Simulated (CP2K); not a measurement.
# MoO3 (SMILES [O]=[Mo](=[O])=[O]), run twice

Wanted: a single-point energy of MoO3, PM6.

The calculation is run with CP2K 2026.2.

**1. The system as given**

MoO3 has 4 atoms, charge 0, and is taken as a singlet. As SMILES, `[O]=[Mo](=[O])=[O]`. The shape comes from GFN2-xTB, which is rough for such elements, and wasn't checked as a minimum.

Bond lengths: Mo1–O2 1.657 Å, Mo1–O3 1.657 Å, Mo1–O4 1.657 Å. Angles: O2–Mo1–O3 111.7°, O2–Mo1–O4 111.7°, O3–Mo1–O4 111.7°.

**2. The input as first written**

The input, mol.inp:

```
&GLOBAL
   PROJECT_NAME mol
   RUN_TYPE SINGLE_POINT
   PRINT_LEVEL MEDIUM
&END GLOBAL

&FORCE_EVAL
   METHOD Quickstep
   &DFT
      &QS
         METHOD PM6
         EPS_DEFAULT 1.0E-10
         &SE
            &COULOMB
               CUTOFF [angstrom] 50
               RC_RANGE [angstrom] 0
            &END COULOMB
            &EXCHANGE
               CUTOFF [angstrom] 50
               RC_RANGE [angstrom] 0
            &END EXCHANGE
         &END SE
      &END QS
      ! cluster boundary conditions
      &POISSON
         PERIODIC NONE
         POISSON_SOLVER ANALYTIC
      &END POISSON
      ! SCF settings
      &SCF
         SCF_GUESS ATOMIC
         EPS_SCF 1.0E-06
         MAX_SCF 30
         &OT
            MINIMIZER DIIS
            PRECONDITIONER FULL_SINGLE_INVERSE
         &END OT
         &OUTER_SCF
            EPS_SCF 1.0E-06
            MAX_SCF 10
         &END OUTER_SCF
      &END SCF
      &PRINT
         &MOMENTS
            PERIODIC F
            REFERENCE COM
            MAX_MOMENT 1
         &END MOMENTS
         &MO_CUBES
            NLUMO 1
            NHOMO -1
            WRITE_CUBE F
         &END MO_CUBES
         &HIRSHFELD OFF
         &END HIRSHFELD
      &END PRINT
   &END DFT
   &SUBSYS
      ! box in angstrom
      &CELL
         ABC 18.4 18.7 16.5
         PERIODIC NONE
      &END CELL
      &COORD
         Mo    -0.003380     0.002270     0.365370
         O      1.584390    -0.027100    -0.106970
         O     -0.767660     1.383530    -0.137500
         O     -0.813340    -1.358700    -0.120900
      &END COORD
      &TOPOLOGY
         &CENTER_COORDINATES
         &END CENTER_COORDINATES
      &END TOPOLOGY
   &END SUBSYS
&END FORCE_EVAL
```

Started as:

```sh
$ OMP_NUM_THREADS=1 cp2k.psmp -i mol.inp > mol.out 2>&1
```

Log:

```text
*******************************************************************************
 *   ___                                                                       *
 *  /   \                                                                      *
 * [ABORT]                                                                     *
 *  \___/               invalid value for enumeration:SINGLE_POINT             *
 *    |                                                                        *
 *  O/|                                                                        *
 * /| |                                                                        *
 * / \                                     input/input_enumeration_types.F:215 *
 *******************************************************************************

 ===== Routine Calling Stack =====

            4 val_create_parsing
            3 section_vals_parse
            2 section_vals_parse
            1 read_input

Program received signal SIGABRT: Process abort signal.

Backtrace for this error:
#0  0x404b32dcf957 in ???
#1  0x404b53684cac in __pthread_kill_implementation
#2  0x404b5362bfb7 in raise
#3  0x404b53615d37 in abort
#4  0x404b334a2d83 in ???
#5  0x404b334a4297 in ???
#6  0x404b334a4497 in ???
#7  0x404b3360226f in ???
#8  0x404b3361183b in ???
#9  0x404b3361367b in ???
#10  0x404b336138f7 in ???
#11  0x404b32ee9807 in ???
#12  0x404b33754e8b in ???
#13  0x404b33759d0b in ???
#14  0x404b32e70db3 in ???
#15  0x404b32e6ef13 in ???
#16  0x404b53616573 in __libc_start_call_main
#17  0x404b53616657 in __libc_start_main_impl
#18  0x404b32e6f06f in ???
#19  0xffffffffffffffff in ???
```

Run time: 0.32 s. Hardware: 1 thread of Arm Neoverse N1, shared host; peak memory 0.13 GiB.

**3. What went wrong**

The program refused the input.

The log says `\___/               invalid value for enumeration:SINGLE_POINT`. The fault: unknown run type.

**4. Second attempt**

The input, gas.inp:

```
&GLOBAL
  PROJECT gas
  RUN_TYPE ENERGY
  PRINT_LEVEL MEDIUM
&END GLOBAL

&FORCE_EVAL
  METHOD Quickstep
  &DFT
    &QS
      METHOD PM6
      EPS_DEFAULT 1.0E-10
      &SE
        &COULOMB
          CUTOFF [angstrom] 50
          RC_RANGE [angstrom] 0
        &END COULOMB
        &EXCHANGE
          CUTOFF [angstrom] 50
          RC_RANGE [angstrom] 0
        &END EXCHANGE
      &END SE
    &END QS
    &POISSON
      PERIODIC NONE
      POISSON_SOLVER ANALYTIC
    &END POISSON
    &SCF
      SCF_GUESS ATOMIC
      EPS_SCF 1.0E-06
      MAX_SCF 30
      &OT
        MINIMIZER DIIS
        PRECONDITIONER FULL_SINGLE_INVERSE
      &END OT
      &OUTER_SCF
        EPS_SCF 1.0E-06
        MAX_SCF 10
      &END OUTER_SCF
    &END SCF
    &PRINT
      &MOMENTS
        PERIODIC F
        REFERENCE COM
        MAX_MOMENT 1
      &END MOMENTS
      &MO_CUBES
        NLUMO 1
        NHOMO -1
        WRITE_CUBE F
      &END MO_CUBES
      &HIRSHFELD OFF
      &END HIRSHFELD
    &END PRINT
  &END DFT
  &SUBSYS
    &CELL
      ABC 18.4 18.7 16.5
      PERIODIC NONE
    &END CELL
    &COORD
      Mo    -0.003380     0.002270     0.365370
      O      1.584390    -0.027100    -0.106970
      O     -0.767660     1.383530    -0.137500
      O     -0.813340    -1.358700    -0.120900
    &END COORD
    &TOPOLOGY
      &CENTER_COORDINATES
      &END CENTER_COORDINATES
    &END TOPOLOGY
  &END SUBSYS
&END FORCE_EVAL
```

Started as:

```sh
$ OMP_NUM_THREADS=1 cp2k.psmp -i gas.inp > gas.out 2>&1
```

Log:

```text
CP2K| version string:                                       CP2K version 2026.2
[...]
 GLOBAL| Method name                                                        CP2K
[...]
 GLOBAL| Run type                                                         ENERGY
[...]
                             - Atoms:                                          4
[...]
                             - Spherical basis functions:                     21
[...]
 Number of electrons:                                                         24
[...]
     1 OT DIIS     0.80E-01    0.0     0.29344636       -35.2245936928 -3.52E+01
[...]
    15 OT DIIS     0.80E-01    0.0     0.00000054       -39.2292024711 -9.68E-11
  *** SCF run converged in    15 steps ***
  Core-core repulsion energy [eV]:                           1252.94421828985674
  Core Hamiltonian energy [eV]:                             -1803.97244860020533
  Two-electron integral energy [eV]:                        -1032.90531303530770
  Electronic energy [eV]:                                   -2320.42510511785940
  Total energy [eV]:                                        -1067.48088682800244
  Atomic reference energy [eV]:                              1064.09314754484012
  Heat of formation [kcal/mol]:                               -78.12312997104783
[...]
 SE_DIPOLE| Moment [Debye]          0.04342905      -0.02884916      -4.66880798
 SE_DIPOLE| Derivative [a.u.]       0.00000000       0.00000000       0.00000000
 *** WARNING in qs_scf_post_se.F:140 :: Printing of MO cube files not ***
 *** implemented for Semi-Empirical method.                           ***
 ENERGY| Total FORCE_EVAL ( QS ) energy [hartree]            -39.229202471112259
[...]
```

Run time: 0.8 s. Hardware: 1 thread of Arm Neoverse N1, shared host; peak memory 0.14 GiB.

**5. Summary of results**

At PM6:

| quantity | value |
| --- | --- |
| total energy | -39.22920 Eh |
| dipole moment | 4.67 D |
| heat of formation | -78.1 kcal/mol |

What this shows: Mulliken charges run from -0.45 on O2 to +1.35 on Mo1.
